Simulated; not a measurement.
# Zr2Al3N5: what a guessed cell relaxes into, part 3 of 4

Where does this trial cell of Zr2Al3N5 go when cell and atoms are let free?

DFT PBE, scalar-relativistic, plane waves, PAW. The steps go on from the part before.

### 4 Spin check on a coarse mesh

input.yaml reads:

```yaml
crystal:
  lattice:
    - [1.5085609346, 0.8709680617, 12.7076244178]
    - [-1.5085609346, 0.8709680617, 12.7076244178]
    - [0.0, -1.7419361234, 12.7076244178]
  atoms:
    - { symbol: Zr, position: [0.5987297088, 0.5987297088, 0.5987297088], spin: 1.0 }
    - { symbol: Zr, position: [0.4012702912, 0.4012702912, 0.4012702912], spin: 1.0 }
    - { symbol: Al, position: [0.0, 0.0, 0.0] }
    - { symbol: Al, position: [0.1974405208, 0.1974405208, 0.1974405208] }
    - { symbol: Al, position: [0.8025594792, 0.8025594792, 0.8025594792] }
    - { symbol: "N", position: [0.3039119373, 0.3039119373, 0.3039119373] }
    - { symbol: "N", position: [0.8933740787, 0.8933740787, 0.8933740787] }
    - { symbol: "N", position: [0.5, 0.5, 0.5] }
    - { symbol: "N", position: [0.1066259213, 0.1066259213, 0.1066259213] }
    - { symbol: "N", position: [0.6960880627, 0.6960880627, 0.6960880627] }
basis:
  ecutwfc: 420
kpoints:
  mp_grid: { grid: [6, 6, 6] }
hamiltonian:
  xc: pbe
scf:
  occupations: { method: gaussian, width: 0.1 }
  lower_state_search: "off"
output:
  forces: true
  stress: true
  eigenvalues: true
  populations: true
magnetization:
  spin_polarized: true
```

The run is started by

```
> dft run input.yaml --threads 4 --pin off --max-ram 8192MiB --backend cpu --events-out ev --progress --plain --runs-dir out
```

Output, shortened:

```text
[...]
SCF converged after 20 iterations
Magnetization: -0.0001 μB (29.0000 up, 29.0000 down)
Absolute magnetization: 0.0001 μB (∫|ρ↑−ρ↓|, with the PAW one-centre terms)
Spin contamination: 0.0000 ħ² per cell (⟨S²⟩ above its minimum at these occupations)
[...]
Free energy (F): -11912.389724 eV
[...]
E sigma→0 (E₀):  -11912.379567 eV
Entropy (-TS):   -0.020314 eV (-2.031 meV/atom)
Fermi energy:    14.710858 eV
[...]
--- Löwdin populations: 10 sites ---
  site symbol       q [e]    m [muB]
     0     Zr     11.1824    -0.0000
     1     Zr     11.1824    -0.0000
     2     Al      2.0091    -0.0000
     3     Al      1.9868    -0.0000
     4     Al      1.9868    -0.0000
     5      N      5.8253    -0.0000
     6      N      5.8266    -0.0000
     7      N      5.9672    -0.0000
     8      N      5.8266    -0.0000
     9      N      5.8253    -0.0000
  spilling = 0.006580 (of n_electrons = 58.000000)
```

Wall time 3.4 s (4 threads of AMD EPYC 9R45 (Zen 5), shared host); peak memory 0.63 GiB.

By site:

```
atom  Löwdin electrons
 Zr1             11.18
 Zr2             11.18
 Al3              2.01
 Al4              1.99
 Al5              1.99
  N6              5.83
  N7              5.83
  N8              5.97
  N9              5.83
 N10              5.83
```

The Löwdin counts miss 0.38 of the 58 electrons, which the atomic orbitals do not span, so they are no charges.

The same cell is solved with trial moments on Zr. The largest site moment that stays is 0.00 μB and the cell's total 0.00 μB. The workflow keeps spin only above 0.25 μB on a site, so the next run goes without spin.

### 5 Relaxation on the finer mesh

The end of the coarse run is made exact in the group found at a tolerance of 0.06 Å and reduced to its primitive cell.

Changes to input.yaml since step 4:

```diff
@@ -6,4 +6,4 @@
   atoms:
-    - { symbol: Zr, position: [0.5987297088, 0.5987297088, 0.5987297088], spin: 1.0 }
-    - { symbol: Zr, position: [0.4012702912, 0.4012702912, 0.4012702912], spin: 1.0 }
+    - { symbol: Zr, position: [0.5987297088, 0.5987297088, 0.5987297088] }
+    - { symbol: Zr, position: [0.4012702912, 0.4012702912, 0.4012702912] }
     - { symbol: Al, position: [0.0, 0.0, 0.0] }
@@ -19,3 +19,3 @@
 kpoints:
-  mp_grid: { grid: [6, 6, 6] }
+  mp_grid: { grid: [12, 12, 12] }
 hamiltonian:
@@ -24,3 +24,2 @@
   occupations: { method: gaussian, width: 0.1 }
-  lower_state_search: "off"
 output:
@@ -29,4 +28,10 @@
   eigenvalues: true
-  populations: true
-magnetization:
-  spin_polarized: true
+  write_density: true
+  write_potential: true
+  elf: true
+  volumetric_format: npy
+relax:
+  adjacent_minimum: "off"
+  f_tol: 0.01
+  max_steps: 80
+  cell: { stress_tol: 0.05 }
```

The run is started by

```
> dft run input.yaml --threads 4 --pin off --max-ram 8192MiB --backend cpu --events-out ev --progress --plain --runs-dir out
```

Output:

```text
Warning: RAYON_NUM_THREADS=4 ignored (pool sized by the plan → 4); use --threads N
basis.fft_grid_basis auto: the FFT boxes are laid along the combinations [[1, -1, 0], [0, 1, 0], [0, -1, 1]] of the cell's own vectors, 3.017, 12.826 and 3.017 Å long. The dense box has 24×90×24 points. Along the cell's own vectors, as sized, it would have 90×90×90, 14.06 times as many. Of the 12 symmetry operations that the crystal satisfies within crystal.symmetry.tolerance (time reversal apart; of a slab, those that keep its plane) the dense box along the cell's own vectors carries 12, and the one as laid loses 8 of those. basis.fft_grid_basis: typed keeps the cell's own vectors: state it where this run's energies or levels are differenced outside the engine with another run's, or held beside a run that keeps those vectors. Those combinations have planes normal to reciprocal vector 3, as the cell's own vectors have. Each planar average written beside output.write_density, output.write_potential has a row for each plane of the box: 24. The volumetric files lie along those combinations, not along the cell's own vectors: a cube or XSF file states them, and fields.json those of NumPy files.
[... 10 set-up lines as earlier in the session ...]
Crystal: 10 atoms, lattice volume = 100.180 Å³
Basis set: ecut = 420 eV, 1915 PW (Γ), FFT grids on a1−a2, a2, −a2+a3, exchange–correlation on 48×180×48 points (8 copies of the dense FFT grid, shifted against one another)
Bands: 39, of which v1, the nominal top of the filled ones, is band 29 counted from 1 (28 counted from 0)
[... 1 set-up line as earlier in the session ...]
Space group: R-3m (ITA 166), of the structure as read, at distance tolerance 4.6e-5 Å
k-points: 189 of 1728
[... 10 set-up lines as earlier in the session ...]
SCF iter   1: F=—  HF=-11912.443311 eV  |F-HF|=—  |Δ(HF+E_count)|=         —  Δρ=6.31e-3  dr2=4.15e-2  ethr=1.77e-3  ⟨swp⟩=7.1  Hψ=34631  notcnv=0  defer=145
preconditioner: auto → Kerker (q_TF=auto, 2.491 Å⁻¹)  [metal: Δε(μ)=0.007 eV  Ē_g=10.863 eV  σ=0.100 eV  W_gap=0.04  n_scr=22 (ndim 8)  ℏωp=24.0 eV  f_vac=0.000  D(μ)=2.88/eV (n_scr^D=8)]
SCF iter   2: F=—  HF=-11912.438792 eV  |F-HF|=—  |Δ(HF+E_count)|=   4.52e-3  Δρ=3.58e-3  dr2=2.02e-2  ethr=7.15e-5  ⟨swp⟩=1.0  Hψ=8883  notcnv=0  defer=177
SCF iter   3: F=—  HF=-11912.436390 eV  |F-HF|=—  |Δ(HF+E_count)|=   2.40e-3  Δρ=8.38e-4  dr2=6.58e-3  ethr=3.48e-5  ⟨swp⟩=1.0  Hψ=6905  notcnv=0  defer=177
SCF iter   4: F=—  HF=-11912.435655 eV  |F-HF|=—  |Δ(HF+E_count)|=   7.35e-4  Δρ=5.45e-4  dr2=2.94e-3  ethr=1.13e-5  ⟨swp⟩=1.6  Hψ=6904  notcnv=0  defer=177
SCF iter   5: F=—  HF=-11912.435205 eV  |F-HF|=—  |Δ(HF+E_count)|=   4.51e-4  Δρ=4.11e-4  dr2=5.78e-4  ethr=5.07e-6  ⟨swp⟩=2.1  Hψ=8388  notcnv=0  defer=177
SCF iter   6: F=—  HF=-11912.435138 eV  |F-HF|=—  |Δ(HF+E_count)|=   6.68e-5  Δρ=1.83e-4  dr2=1.54e-4  ethr=9.97e-7  ⟨swp⟩=2.4  Hψ=10177  notcnv=0  defer=177
SCF iter   7: F=—  HF=-11912.435118 eV  |F-HF|=—  |Δ(HF+E_count)|=   1.96e-5  Δρ=5.86e-5  dr2=1.52e-5  ethr=2.65e-7  ⟨swp⟩=2.3  Hψ=8669  notcnv=0  defer=177
SCF iter   8: F=—  HF=-11912.435142 eV  |F-HF|=—  |Δ(HF+E_count)|=   2.42e-5  Δρ=2.15e-5  dr2=2.21e-6  ethr=2.62e-8  ⟨swp⟩=2.6  Hψ=10442  notcnv=0  defer=204
SCF iter   9: F=—  HF=-11912.435142 eV  |F-HF|=—  |Δ(HF+E_count)|=   3.51e-7  Δρ=1.60e-5  dr2=2.38e-7  ethr=3.81e-9  ⟨swp⟩=2.1  Hψ=9096  notcnv=0  defer=204
SCF iter  10: F=-11912.435142 eV  HF=-11912.435142 eV  |F-HF|=5.27e-8  |Δ(HF+E_count)|=   5.93e-8  Δρ=5.62e-6  dr2=6.28e-8  ethr=1.72e-10  ⟨swp⟩=14.6  Hψ=48923  notcnv=0
SCF 1 converged in 10 iterations: F = -11912.435142 eV  dr2 = 6.28e-8
relax step   1: F+E_penalty+E_count = -11912.43514190 eV  Δ(F+E_penalty+E_count) = +0.000e0 eV  max|allowed force component| = 5.469e-2 eV/Å  Δτ_max = 0.0000 Å  P = -0.158 GPa  Ω = 100.180 Å³  (10 SCF iters, dr2 threshold 1.00e-7 eV, accepted)
Crystal: 10 atoms, lattice volume = 100.094 Å³
Basis set: ecut = 420 eV, 1909 PW (Γ), FFT grids on a1−a2, a2, −a2+a3, exchange–correlation on 48×180×48 points (8 copies of the dense FFT grid, shifted against one another)
[... 2 set-up lines as earlier in the session ...]
iter 1 solved again at ethr=1.09e-6 eV; its pass at ethr=3.10e-3 eV (dr2=6.32e-4 eV) is discarded
SCF iter   1: F=—  HF=-11912.435592 eV  |F-HF|=—  |Δ(HF+E_count)|=         —  Δρ=4.86e-4  dr2=6.20e-4  ethr=1.09e-6  ⟨swp⟩=2.0  Hψ=26874  notcnv=0
preconditioner: auto → Kerker (q_TF=auto, 2.491 Å⁻¹)  [metal: Δε(μ)=0.006 eV  Ē_g=10.890 eV  σ=0.100 eV  W_gap=0.04  n_scr=22 (ndim 8)  ℏωp=24.1 eV  f_vac=0.000  D(μ)=2.90/eV (n_scr^D=8)]
SCF iter   2: F=—  HF=-11912.435528 eV  |F-HF|=—  |Δ(HF+E_count)|=   6.43e-5  Δρ=1.93e-4  dr2=1.96e-4  ethr=1.07e-6  ⟨swp⟩=1.0  Hψ=7371  notcnv=0
SCF iter   3: F=—  HF=-11912.435529 eV  |F-HF|=—  |Δ(HF+E_count)|=   8.73e-7  Δρ=7.60e-5  dr2=8.25e-5  ethr=3.38e-7  ⟨swp⟩=1.0  Hψ=7371  notcnv=0
SCF iter   4: F=—  HF=-11912.435519 eV  |F-HF|=—  |Δ(HF+E_count)|=   9.11e-6  Δρ=4.38e-5  dr2=2.29e-5  ethr=1.42e-7  ⟨swp⟩=1.6  Hψ=7535  notcnv=0
SCF iter   5: F=—  HF=-11912.435517 eV  |F-HF|=—  |Δ(HF+E_count)|=   2.82e-6  Δρ=2.30e-5  dr2=3.57e-6  ethr=3.94e-8  ⟨swp⟩=1.6  Hψ=7569  notcnv=0
SCF iter   6: F=—  HF=-11912.435516 eV  |F-HF|=—  |Δ(HF+E_count)|=   4.55e-7  Δρ=1.06e-5  dr2=4.36e-7  ethr=6.15e-9  ⟨swp⟩=1.7  Hψ=7729  notcnv=0
SCF iter   7: F=-11912.435516 eV  HF=-11912.435516 eV  |F-HF|=1.32e-7  |Δ(HF+E_count)|=   7.94e-8  Δρ=8.51e-6  dr2=1.52e-7  ethr=3.39e-10  ⟨swp⟩=10.6  Hψ=47776  notcnv=0
SCF 2 converged in 7 iterations: F = -11912.435516 eV  dr2 = 1.52e-7
relax step   2: F+E_penalty+E_count = -11912.43551598 eV  Δ(F+E_penalty+E_count) = -3.741e-4 eV  max|allowed force component| = 3.798e-2 eV/Å  Δτ_max = 0.0028 Å  P = +0.101 GPa  Ω = 100.094 Å³  energy of the carried Pulay correction = +2.440e-4 eV  (7 SCF iters, dr2 threshold 1.97e-7 eV, accepted)
Crystal: 10 atoms, lattice volume = 100.122 Å³
iter 1 solved again at ethr=1.60e-7 eV; its pass at ethr=3.10e-3 eV (dr2=9.29e-5 eV) is discarded
SCF iter   1: F=—  HF=-11912.435530 eV  |F-HF|=—  |Δ(HF+E_count)|=         —  Δρ=1.91e-4  dr2=9.19e-5  ethr=1.60e-7  ⟨swp⟩=2.6  Hψ=30247  notcnv=0
preconditioner: auto → Kerker (q_TF=auto, 2.491 Å⁻¹)  [metal: Δε(μ)=0.006 eV  Ē_g=10.886 eV  σ=0.100 eV  W_gap=0.03  n_scr=22 (ndim 8)  ℏωp=24.1 eV  f_vac=0.000  D(μ)=2.90/eV (n_scr^D=8)]
SCF iter   2: F=—  HF=-11912.435545 eV  |F-HF|=—  |Δ(HF+E_count)|=   1.50e-5  Δρ=7.49e-5  dr2=2.69e-5  ethr=1.58e-7  ⟨swp⟩=1.0  Hψ=7382  notcnv=0
SCF iter   3: F=—  HF=-11912.435542 eV  |F-HF|=—  |Δ(HF+E_count)|=   2.98e-6  Δρ=3.18e-5  dr2=1.26e-5  ethr=4.65e-8  ⟨swp⟩=1.0  Hψ=7371  notcnv=0
SCF iter   4: F=—  HF=-11912.435541 eV  |F-HF|=—  |Δ(HF+E_count)|=   1.51e-6  Δρ=2.07e-5  dr2=2.65e-6  ethr=2.17e-8  ⟨swp⟩=1.6  Hψ=7554  notcnv=0
SCF iter   5: F=—  HF=-11912.435540 eV  |F-HF|=—  |Δ(HF+E_count)|=   3.47e-7  Δρ=1.35e-5  dr2=5.70e-7  ethr=4.57e-9  ⟨swp⟩=2.4  Hψ=10362  notcnv=0
SCF iter   6: F=-11912.435540 eV  HF=-11912.435540 eV  |F-HF|=9.53e-8  |Δ(HF+E_count)|=   6.86e-8  Δρ=4.74e-6  dr2=1.01e-7  ethr=3.43e-10  ⟨swp⟩=9.5  Hψ=44341  notcnv=0
SCF 3 converged in 6 iterations: F = -11912.435540 eV  dr2 = 1.01e-7
relax step   3: F+E_penalty+E_count = -11912.43554030 eV  Δ(F+E_penalty+E_count) = -2.432e-5 eV  max|allowed force component| = 2.810e-3 eV/Å  Δτ_max = 0.0011 Å  P = +0.016 GPa  Ω = 100.122 Å³  energy of the carried Pulay correction = +1.635e-4 eV  (6 SCF iters, dr2 threshold 1.99e-7 eV, accepted)
[... 10 lines left out ...]
relax step   4: F+E_penalty+E_count = -11912.43539024 eV  Δ(F+E_penalty+E_count) = +1.501e-4 eV  max|allowed force component| = 2.727e-3 eV/Å  Δτ_max = 0.0000 Å  P = +0.014 GPa  Ω = 100.122 Å³  stress off target by 6.15e-2 GPa  SCF on the basis re-selected at this cell (its energy is not comparable with the rows above)  (7 SCF iters)
[... 10 lines left out ...]
relax step   5: F+E_penalty+E_count = -11912.43540701 eV  Δ(F+E_penalty+E_count) = -1.677e-5 eV  max|allowed force component| = 6.528e-3 eV/Å  Δτ_max = 0.0006 Å  P = +0.026 GPa  Ω = 100.115 Å³  energy of the carried Pulay correction = +1.617e-5 eV  (6 SCF iters, dr2 threshold 9.46e-9 eV, accepted)
[... 9 lines left out ...]
relax step   6: F+E_penalty+E_count = -11912.43538229 eV  Δ(F+E_penalty+E_count) = +2.472e-5 eV  max|allowed force component| = 5.577e-4 eV/Å  Δτ_max = 0.0005 Å  P = +0.003 GPa  Ω = 100.127 Å³  energy of the carried Pulay correction = -1.491e-5 eV  (5 SCF iters, dr2 threshold 1.07e-8 eV, accepted)
iter 1 solved again at ethr=1.50e-8 eV; its pass at ethr=3.10e-3 eV (dr2=8.70e-6 eV) is discarded
SCF iter   1: F=—  HF=-11912.435370 eV  |F-HF|=—  |Δ(HF+E_count)|=         —  Δρ=1.52e-6  dr2=2.10e-9  ethr=1.50e-8  ⟨swp⟩=3.1  Hψ=56500  notcnv=0
preconditioner: auto → Kerker (q_TF=auto, 2.491 Å⁻¹)  [metal: Δε(μ)=0.006 eV  Ē_g=10.886 eV  σ=0.100 eV  W_gap=0.03  n_scr=22 (ndim 8)  ℏωp=24.0 eV  f_vac=0.000  D(μ)=2.90/eV (n_scr^D=8)]
SCF iter   2: F=—  HF=-11912.435394 eV  |F-HF|=—  |Δ(HF+E_count)|=   2.44e-5  Δρ=1.04e-6  dr2=1.46e-9  ethr=3.61e-12  ⟨swp⟩=2.8  Hψ=14324  notcnv=0
SCF iter   3: F=—  HF=-11912.435394 eV  |F-HF|=—  |Δ(HF+E_count)|=  1.82e-12  Δρ=5.04e-7  dr2=5.54e-10  ethr=2.51e-12  ⟨swp⟩=2.1  Hψ=8192  notcnv=0
SCF iter   4: F=—  HF=-11912.435394 eV  |F-HF|=—  |Δ(HF+E_count)|=  4.00e-11  Δρ=2.51e-7  dr2=2.02e-10  ethr=1.00e-12  ⟨swp⟩=1.8  Hψ=10292  notcnv=0
SCF iter   5: F=-11912.435394 eV  HF=-11912.435394 eV  |F-HF|=3.64e-12  |Δ(HF+E_count)|=  5.09e-11  Δρ=1.41e-7  dr2=1.16e-11  ethr=1.00e-12  ⟨swp⟩=7.8  Hψ=33793  notcnv=0
SCF 7 converged in 5 iterations: F = -11912.435394 eV  dr2 = 1.16e-11
relax step   7: F+E_penalty+E_count = -11912.43539410 eV  Δ(F+E_penalty+E_count) = -1.181e-5 eV  max|allowed force component| = 5.520e-4 eV/Å  Δτ_max = 0.0000 Å  P = +0.003 GPa  Ω = 100.127 Å³  stress off target by 4.22e-3 GPa  SCF on the basis re-selected at this cell (its energy is not comparable with the rows above)  (5 SCF iters)
basis re-selected at this cell: Δ(F+E_penalty+E_count) = -1.181e-5 eV, ΔP = +0.000 GPa vs the last step (what re-selecting the basis moved, of the pressure what is left beyond the Pulay correction that the steps carried, after the strain that the cell walked since its last selection, with what the two solves' SCF thresholds leave and, on support functions, any second-order correction that the steps lacked; it is no measure of the basis error at this ecutwfc). This SCF's stress stands 4.22e-3 GPa from its target on what of the cell is left free (relax.cell.stress_tol is 5.00e-2 GPa) and its largest allowed force component is 5.52e-4 eV/Å (relax.f_tol is 1.00e-2 eV/Å): within both
SCF converged after 5 iterations
Free energy (F): -11912.435394 eV
Harris-Foulkes:  -11912.435394 eV  (|F-HF|=3.64e-12)
Internal energy: -11912.420908 eV  (E = F + TS)
E sigma→0 (E₀):  -11912.428151 eV
Entropy (-TS):   -0.014486 eV (-1.449 meV/atom)
Fermi energy:    14.652024 eV
--- Per-component energies (eV) ---
  E_band       = 24.877596
  E_kinetic    = 1418.511778
  E_local      = -2429.606758  (includes V_loc(G=0)·N_el)
  E_nonlocal   = 408.364071
  E_hartree    = 880.460909
  E_xc         = -756.129970
  E_vxc        = -868.752220  (∫ρ·V_xc dr)
  E_paw        = -7944.314926  (= ΣΔE_a)
  E_vpaw       = -264.561595  (= ΣTr[D̂ρ^β])
  E_aug_tail   = 0.000502  (compensation charges beyond the density's cutoff)
  E_ewald      = -3489.706514
  E_smearing   = -0.014486  (= −TS)
  E_closure    = -0.000000  (closes the sum)
  Σ components = -11912.435394   (vs F -11912.435394, Δ=0.00e0)
--- Forces (eV/Å), atoms counted from 1 ---
  atom   1  Zr     0.00000000     0.00000000     0.00003640
  atom   2  Zr    -0.00000000    -0.00000000    -0.00003640
  atom   3  Al    -0.00000000     0.00000000    -0.00000000
  atom   4  Al     0.00000000     0.00000000     0.00055196
  atom   5  Al    -0.00000000    -0.00000000    -0.00055196
  atom   6  N      0.00000000     0.00000000     0.00026446
  atom   7  N     -0.00000000    -0.00000000    -0.00015130
  atom   8  N      0.00000000     0.00000000     0.00000000
  atom   9  N      0.00000000     0.00000000     0.00015130
  atom  10  N     -0.00000000    -0.00000000    -0.00026446
  max |Σ_I F_I| component: 1.08e-19 eV/Å
--- Stress (GPa, compression-positive) ---
        0.004220       0.000000      -0.000000
        0.000000       0.004220       0.000000
       -0.000000       0.000000       0.001225
  P = ⅓ Tr σ = 0.0032 GPa (0.032 kbar)
--- Band table (eV; the first three rows and the last of 189) ---
  k-point 0: bands = ["-34.5723", "-34.5723", "-12.9470", "-12.9343", "-12.0213", "-12.0213", "-12.0212", "-12.0212", "-3.0562", "-2.3216", "-1.7479", "-0.3188", "-0.1749", "6.9548", "7.2424", "9.9656", "10.2469", "10.8439", "10.8439", "10.9932", "10.9932", "12.2342", "12.2342", "12.2779", "12.2779", "12.7678", "12.7678", "12.9241", "14.6902", "15.3919", "16.1164", "16.1164", "16.2856", "16.2856", "18.0510", "18.4925", "18.9032", "18.9032", "18.9898"]
  k-point 1: bands = ["-34.5587", "-34.5586", "-12.9206", "-12.9086", "-12.1301", "-12.1300", "-12.0431", "-12.0430", "-2.9422", "-2.2334", "-1.6399", "-0.2864", "-0.1521", "7.0282", "7.3708", "9.5948", "10.2047", "10.7132", "10.8328", "11.0101", "11.0160", "11.7048", "11.9463", "11.9781", "12.2274", "12.2789", "12.6475", "12.7739", "14.8487", "15.4428", "15.9549", "16.0902", "16.3052", "16.4484", "18.2266", "18.4032", "18.7186", "18.9707", "18.9754"]
  k-point 2: bands = ["-34.5211", "-34.5210", "-12.8480", "-12.8377", "-12.4175", "-12.4169", "-12.1021", "-12.1020", "-2.6164", "-1.9791", "-1.3554", "-0.1765", "-0.1085", "7.1991", "7.6227", "9.0314", "9.9564", "10.0985", "10.1915", "10.7603", "10.9823", "10.9860", "11.2601", "11.6365", "11.7310", "12.0471", "12.2996", "12.4330", "14.8094", "15.0572", "15.8877", "16.1685", "16.7882", "16.9199", "18.0520", "18.6217", "19.2019", "19.3806", "19.6075"]
  k-point 188: bands = ["-34.5723", "-34.5723", "-12.9468", "-12.9345", "-12.0213", "-12.0213", "-12.0212", "-12.0212", "-2.9911", "-2.5478", "-1.3181", "-0.8815", "0.1273", "6.5628", "8.2283", "8.6088", "10.8254", "10.8254", "11.0228", "11.0228", "11.7436", "11.9655", "12.0668", "12.0668", "12.5648", "12.5648", "12.6343", "12.6343", "15.1415", "15.1898", "16.1402", "16.1402", "16.2645", "16.2645", "18.1358", "18.4480", "18.6931", "18.8706", "18.8706"]
--- Relaxed structure (5 steps of the walk, 5 accepted, 2 SCFs on fresh bases) ---
  F+E_penalty+E_count = -11912.43539410 eV   max|allowed force component| = 5.520e-4 eV/Å   (the final SCF, on the basis selected at the relaxed cell)
  cell:  # Å, volume = 100.1266 Å³
    - [1.5085435880830858, 0.870958046664053, 12.701153575625176]
    - [-1.5085435880830858, 0.870958046664053, 12.701153575625176]
    - [-1.1091812706503362e-33, -1.741916093328106, 12.701153575625176]
  atoms:
    - { symbol: Zr, position: [0.5986872295274207, 0.5986872295274207, 0.5986872295274207] }
    - { symbol: Zr, position: [0.4013127704725792, 0.4013127704725792, 0.4013127704725792] }
    - { symbol: Al, position: [5.172466115292479e-21, 5.172466115292471e-21, 5.172466115292475e-21] }
    - { symbol: Al, position: [0.19747263682343816, 0.19747263682343816, 0.19747263682343816] }
    - { symbol: Al, position: [0.8025273631765617, 0.8025273631765617, 0.8025273631765617] }
    - { symbol: N, position: [0.30388070509754145, 0.30388070509754145, 0.30388070509754145] }
    - { symbol: N, position: [0.8934109209544273, 0.8934109209544273, 0.8934109209544273] }
    - { symbol: N, position: [0.5, 0.5, 0.5] }
    - { symbol: N, position: [0.10658907904557262, 0.10658907904557262, 0.10658907904557262] }
    - { symbol: N, position: [0.6961192949024584, 0.6961192949024584, 0.6961192949024584] }
```

It took 33 s on 4 threads of AMD EPYC 9R45 (Zen 5), shared host; peak memory 0.93 GiB.

Step by step:

```csv
step,E - E(step 1) (eV/cell),largest force component (eV/Å),pressure (GPa),volume (Å³)
1,0.0000,0.0547,-0.16,100.18
2,-0.0004,0.0380,0.10,100.09
3,-0.0004,0.0028,0.02,100.12
4,-0.0002,0.0027,0.01,100.12
5,-0.0003,0.0065,0.03,100.12
6,-0.0002,0.0006,0.00,100.13
7,-0.0003,0.0006,0.00,100.13
```

Step 1 is the start. Steps 4, 7 each repeat the geometry before them on a plane-wave basis chosen anew, so the energy can jump there without any move.

Lengths and angles in the start's conventional setting:

|  | before | after | change |
| --- | --- | --- | --- |
| a (Å) | 3.017 | 3.017 | 0.0 % |
| b (Å) | 3.017 | 3.017 | 0.0 % |
| c (Å) | 38.123 | 38.103 | -0.1 % |
| volume (Å³/atom) | 10.02 | 10.01 | -0.1 % |
| shortest distance (Å) | 2.069 | 2.068 | 0.0 % |
| space group (0.01 Å) | R-3m | R-3m | same |

Forces and stress were held to the start's 12 operations: a distortion of lower symmetry was not tested.

Axes a, b and c in the maps are those of this run's conventional cell (a, b, c = 3.017, 3.017, 38.103 Å).

Density in a lattice plane of the grid's cell (edges 3.02 and 38.10 Å, at 0.000 of the third edge), which holds Zr and Al and N.

Ten even steps from '0' (0.05 e/Å³) to '9' (3.63 e/Å³):
```
000100
950005
000100
000000
000100
951015
000100
791019
000100
961016
000100
791019
000100
951015
000100
000000
000100
950005
000100
000000
```
Columns run along the first of these edges and rows up along the second, over one cell in 6 and 20 even steps from the bottom left corner. Atoms in the plane (fractional): Zr at (0.00, 0.60), Zr at (0.00, 0.40), Al at (0.00, 0.00), Al at (0.00, 0.20), Al at (0.00, 0.80), N at (0.00, 0.30), N at (0.00, 0.89), N at (0.00, 0.50), N at (0.00, 0.11), N at (0.00, 0.70).

ELF in the same plane.

Values, 12 rows by 6 columns:
```
0.74 0.50 0.15 0.25 0.15 0.50
0.12 0.28 0.64 0.76 0.64 0.28
0.22 0.16 0.14 0.18 0.13 0.16
0.40 0.30 0.21 0.24 0.21 0.30
0.81 0.67 0.16 0.32 0.16 0.67
0.00 0.72 0.63 0.18 0.63 0.72
0.81 0.67 0.16 0.32 0.16 0.67
0.40 0.30 0.21 0.24 0.21 0.30
0.22 0.16 0.13 0.18 0.14 0.16
0.12 0.28 0.64 0.76 0.64 0.28
0.74 0.50 0.15 0.25 0.15 0.50
0.05 0.02 0.18 0.16 0.18 0.02
```
Columns run along the first of these edges and rows up along the second, over one cell in 6 and 12 even steps from the bottom left corner. Atoms in the plane (fractional): Zr at (0.00, 0.60), Zr at (0.00, 0.40), Al at (0.00, 0.00), Al at (0.00, 0.20), Al at (0.00, 0.80), N at (0.00, 0.30), N at (0.00, 0.89), N at (0.00, 0.50), N at (0.00, 0.11), N at (0.00, 0.70).

Both are smooth fields of the valence electrons: close to the nuclei they are not physical.

Maxima of ELF outside the ion cores: 0.85 on the N–Al line, 0.7 Å from N; 0.85 in the shell around N, 0.7 Å from N.

(Continued in part 4 of 4.)
